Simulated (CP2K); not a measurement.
**CH6O2Si (SMILES C[SiH](O)O): B3LYP/6-31G(d) (spherical functions)**

What is the vertical ionisation energy of CH6O2Si at B3LYP/6-31G* (spherical functions)? 

The results are computed with CP2K 2026.2.

2 further runs of the same task are left out: 2 set aside as unsound or not needed.

## Step 1: The system as given

CH6O2Si has 10 atoms, charge 0, and is taken as a singlet. SMILES: `C[SiH](O)O`. The coordinates come from a PBE0-D4/def2-TZVP relaxation. This is one conformer, not always the lowest.

Bond lengths: C1–Si2 1.852 Å, Si2–O3 1.647 Å, Si2–O4 1.646 Å, C1–H5 1.093 Å, C1–H6 1.093 Å, C1–H7 1.092 Å, Si2–H8 1.484 Å, O3–H9 0.958 Å, O4–H10 0.958 Å. Some angles: C1–Si2–O3 105.2°, C1–Si2–O4 112.8°, O3–Si2–O4 112.2°, C1–Si2–H8 113.0°, O3–Si2–H8 110.8°, O4–Si2–H8 103.1°, Si2–C1–H5 111.0°, Si2–C1–H6 110.6°, Si2–C1–H7 110.8°, Si2–O3–H9 117.2°.

## Step 2: A single-point energy at B3LYP/6-31G(d) (spherical functions)

The input, job.inp:

```
&global
  project_name job
  run_type ENERGY
  print_level MEDIUM
&end global
&force_eval
  method QUICKSTEP
  &dft
    basis_set_file_name ./6_31gs.basis
    potential_file_name POTENTIAL
    charge 0
    multiplicity 1
    &qs
      method GAPW
      eps_default 1.0E-10
    &end qs
    # plane-wave cutoff in Ry
    &mgrid
      cutoff 280
      rel_cutoff 50
      ngrids 4
    &end mgrid
    # cluster boundary conditions
    &poisson
      periodic NONE
      poisson_solver MULTIPOLE
    &end poisson
    &scf
      scf_guess ATOMIC
      eps_scf 1.0E-07
      max_scf 150
      added_mos 3
      &diagonalization
        algorithm STANDARD
      &end diagonalization
      &mixing
        method DIRECT_P_MIXING
        alpha 0.4
      &end mixing
    &end scf
    &xc
      &xc_functional
        &hyb_gga_xc_b3lyp
        &end hyb_gga_xc_b3lyp
      &end xc_functional
      # exact exchange
      &hf
        fraction 0.2
        &screening
          eps_schwarz 1.0E-10
          screen_on_initial_p F
        &end screening
        &interaction_potential
          potential_type COULOMB
        &end interaction_potential
        &memory
          max_memory 1050
        &end memory
      &end hf
    &end xc
    &print
      &moments
        periodic F
        reference COM
        max_moment 1
      &end moments
      &mo ON
        energies T
        occupation_numbers T
        ndigits 6
        &each
          qs_scf 0
        &end each
        add_last NUMERIC
      &end mo
      &lowdin ON
      &end lowdin
      &hirshfeld OFF
      &end hirshfeld
    &end print
  &end dft
  &subsys
    # vacuum box
    &cell
      abc [angstrom] 10.4 9.7 10.3
      periodic NONE
    &end cell
    &coord
      C     -1.293000     0.347800    -0.146400
      Si     0.517500     0.180000     0.206800
      O      0.650400    -1.156000     1.160800
      O      1.425000     0.058500    -1.161600
      H     -1.681100    -0.549800    -0.635600
      H     -1.853400     0.489100     0.780800
      H     -1.484400     1.203800    -0.797400
      H      1.088600     1.369900     0.884700
      H      1.521500    -1.366900     1.499800
      H      1.192100    -0.627600    -1.788900
    &end coord
    &topology
      &center_coordinates
      &end center_coordinates
    &end topology
    &kind C
      basis_set 6-31Gs
      potential ALL
      lebedev_grid 194
      radial_grid 100
    &end kind
    &kind Si
      basis_set 6-31Gs
      potential ALL
      lebedev_grid 194
      radial_grid 100
    &end kind
    &kind O
      basis_set 6-31Gs
      potential ALL
      lebedev_grid 194
      radial_grid 100
    &end kind
    &kind H
      basis_set 6-31Gs
      potential ALL
      lebedev_grid 194
      radial_grid 100
    &end kind
  &end subsys
&end force_eval
```

Launch:

```
$ OMP_NUM_THREADS=1 cp2k.psmp -i job.inp > job.out 2>&1
```

Standard output, shortened:

```text
CP2K| version string:                                       CP2K version 2026.2
[...]
 GLOBAL| Method name                                                        CP2K
[...]
 GLOBAL| Run type                                                         ENERGY
[...]
 DFT| Spin restricted Kohn-Sham (RKS) calculation                            RKS
 DFT| Multiplicity                                                             1
[...]
 DFT| Charge                                                                   0
[...]
 FUNCTIONAL| HYB_GGA_XC_B3LYP:
[...]
 QS| Method:                                                                GAPW
[...]
 QS| Density cutoff [a.u.]:                                                140.0
[...]
 QS| Relative density cutoff [a.u.]:                                        25.0
[...]
                             - Atoms:                                         10
[...]
                             - Spherical basis functions:                     72
[...]
 Number of electrons:                                                         42
[...]
     1 P_Mix/Diag. 0.40E+00    5.0     0.50087031      -482.2233766081 -4.82E+02
[...]
    14 DIIS/Diag.  0.20E-06    1.5     0.00000009      -481.7422760041  3.41E-13
  *** SCF run converged in    14 steps ***
[...]
  Overlap energy of the core charge distribution:               0.00000265795339
  Self energy of the core charge distribution:               -309.05623807273219
  Core Hamiltonian energy:                                   -178.56649006341593
  Hartree energy:                                              90.60559507623968
  Exchange-correlation energy:                                -13.88951588883869
  Hartree-Fock Exchange energy:                                -8.85817462389911
[...]
                     Mulliken Population Analysis
 #  Atom  Element  Kind  Atomic population                           Net charge
       1     C        1          6.679478                             -0.679478
       2     Si       2         13.146789                              0.853211
       3     O        3          8.708534                             -0.708534
       4     O        3          8.703765                             -0.703765
       5     H        4          0.832588                              0.167412
       6     H        4          0.823364                              0.176636
       7     H        4          0.829296                              0.170704
       8     H        4          1.119449                             -0.119449
       9     H        4          0.576698                              0.423302
      10     H        4          0.580040                              0.419960
 # Total charge                             42.000000                  0.000000
[...]
  Dipole moment [Debye]
    X= -0.6950228E-01 Y= -0.9206915E+00 Z= -0.4641049E+00  Total=      1.0333909
 ENERGY| Total FORCE_EVAL ( QS ) energy [hartree]           -481.742276004074881
[...]
```

Wall time 26 s (1 thread of Arm Neoverse V1, shared host); peak memory 0.59 GiB.

## Step 3: The doublet cation at the same level

The input, mol.inp:

```
&FORCE_EVAL
    METHOD QS
    &DFT
        BASIS_SET_FILE_NAME ./6_31gs.basis
        POTENTIAL_FILE_NAME POTENTIAL
        CHARGE 1
        MULTIPLICITY 2
        UNRESTRICTED_KOHN_SHAM T
        &QS
            METHOD GAPW
            EPS_DEFAULT 1.0E-10
        &END QS
        &MGRID
            CUTOFF 280
            REL_CUTOFF 50
            NGRIDS 4
        &END MGRID
        &POISSON
            PERIODIC NONE
            POISSON_SOLVER MULTIPOLE
        &END POISSON
        &SCF
            SCF_GUESS ATOMIC
            EPS_SCF 1.0E-07
            MAX_SCF 150
            ADDED_MOS 3
            &DIAGONALIZATION
                ALGORITHM STANDARD
            &END DIAGONALIZATION
            &MIXING
                METHOD DIRECT_P_MIXING
                ALPHA 0.4
            &END MIXING
        &END SCF
        &XC
            &XC_FUNCTIONAL
                &HYB_GGA_XC_B3LYP
                &END HYB_GGA_XC_B3LYP
            &END XC_FUNCTIONAL
            &HF
                FRACTION 0.2
                &SCREENING
                    EPS_SCHWARZ 1.0E-10
                    SCREEN_ON_INITIAL_P F
                &END SCREENING
                &INTERACTION_POTENTIAL
                    POTENTIAL_TYPE COULOMB
                &END INTERACTION_POTENTIAL
                &MEMORY
                    MAX_MEMORY 1050
                &END MEMORY
            &END HF
        &END XC
        &PRINT
            &MOMENTS
                PERIODIC F
                REFERENCE COM
                MAX_MOMENT 1
            &END MOMENTS
            &MO ON
                ENERGIES T
                OCCUPATION_NUMBERS T
                NDIGITS 6
                &EACH
                    QS_SCF 0
                &END EACH
                ADD_LAST NUMERIC
            &END MO
            &LOWDIN ON
            &END LOWDIN
            &HIRSHFELD OFF
            &END HIRSHFELD
        &END PRINT
    &END DFT
    &SUBSYS
        &CELL
            ABC [angstrom] 10.4 9.7 10.3
            PERIODIC NONE
        &END CELL
        &COORD
            C      4.072950     5.196300     5.148150
            Si     5.883450     5.028500     5.501350
            O      6.016350     3.692500     6.455350
            O      6.790950     4.907000     4.132950
            H      3.684850     4.298700     4.658950
            H      3.512550     5.337600     6.075350
            H      3.881550     6.052300     4.497150
            H      6.454550     6.218400     6.179250
            H      6.887450     3.481600     6.794350
            H      6.558050     4.220900     3.505650
        &END COORD
        &KIND C
            BASIS_SET 6-31Gs
            POTENTIAL ALL
            LEBEDEV_GRID 194
            RADIAL_GRID 100
        &END KIND
        &KIND Si
            BASIS_SET 6-31Gs
            POTENTIAL ALL
            LEBEDEV_GRID 194
            RADIAL_GRID 100
        &END KIND
        &KIND O
            BASIS_SET 6-31Gs
            POTENTIAL ALL
            LEBEDEV_GRID 194
            RADIAL_GRID 100
        &END KIND
        &KIND H
            BASIS_SET 6-31Gs
            POTENTIAL ALL
            LEBEDEV_GRID 194
            RADIAL_GRID 100
        &END KIND
    &END SUBSYS
&END FORCE_EVAL

&GLOBAL
    PROJECT_NAME mol
    RUN_TYPE ENERGY
    PRINT_LEVEL MEDIUM
&END GLOBAL
```

Launch:

```
$ OMP_NUM_THREADS=1 cp2k.psmp -i mol.inp > mol.out 2>&1
```

Standard output, shortened:

```text
CP2K| version string:                                       CP2K version 2026.2
[...]
 GLOBAL| Method name                                                        CP2K
[...]
 GLOBAL| Run type                                                         ENERGY
[...]
 DFT| Spin unrestricted (spin-polarized) Kohn-Sham calculation               UKS
 DFT| Multiplicity                                                             2
[...]
 DFT| Charge                                                                   1
[...]
 FUNCTIONAL| HYB_GGA_XC_B3LYP:
[...]
 QS| Method:                                                                GAPW
[...]
 QS| Density cutoff [a.u.]:                                                140.0
[...]
 QS| Relative density cutoff [a.u.]:                                        25.0
[...]
                             - Atoms:                                         10
[...]
                             - Spherical basis functions:                     72
[...]
 Number of electrons:                                                         21
[...]
     1 P_Mix/Diag. 0.40E+00    6.2     0.25563586      -475.3133208082 -4.75E+02
[...]
    28 DIIS/Diag.  0.20E-06    2.7     0.00000009      -481.3561296097  1.71E-13
  *** SCF run converged in    28 steps ***
[...]
  Overlap energy of the core charge distribution:               0.00000265795339
  Self energy of the core charge distribution:               -309.05623807273219
  Core Hamiltonian energy:                                   -178.95331214887744
  Hartree energy:                                              90.97597201807545
  Exchange-correlation energy:                                -13.58183453988902
  Hartree-Fock Exchange energy:                                -8.77402034306244
[...]
  Ideal and single determinant S**2 :                    0.750000       0.756106
[...]
  Dipole moment [Debye]
    X= -0.7693460E+00 Y=  0.7909952E-01 Z= -0.3441777E+00  Total=      0.8465272
 ENERGY| Total FORCE_EVAL ( QS ) energy [hartree]           -481.356129609693028
[...]
```

Run time: 80 s. Hardware: 1 thread of Arm Neoverse V1, shared host; peak memory 0.73 GiB.

## Step 4: Outcome

Level: B3LYP/6-31G* (spherical functions).

| quantity | value |
| --- | --- |
| singlet CH6O2Si: total energy | -481.74228 Eh |
| singlet CH6O2Si: dipole moment | 1.03 D |
| singlet CH6O2Si: HOMO energy | -8.03 eV |
| singlet CH6O2Si: LUMO energy | 1.34 eV |
| singlet CH6O2Si: HOMO–LUMO gap | 9.36 eV |
| doublet cation: total energy | -481.35613 Eh |
| doublet cation: HOMO energy (highest over α and β) | -14.81 eV |
| doublet cation: LUMO energy (lowest over α and β) | -12.99 eV |
| doublet cation: ⟨S²⟩ | 0.756 |
| vertical ionisation energy (to the doublet cation) | 10.508 eV |

**Reading.** Removing an electron at fixed nuclei costs 10.51 eV (242 kcal/mol). −ε(HOMO) before ionisation, 8.03 eV, is 2.48 eV below this ionisation energy.
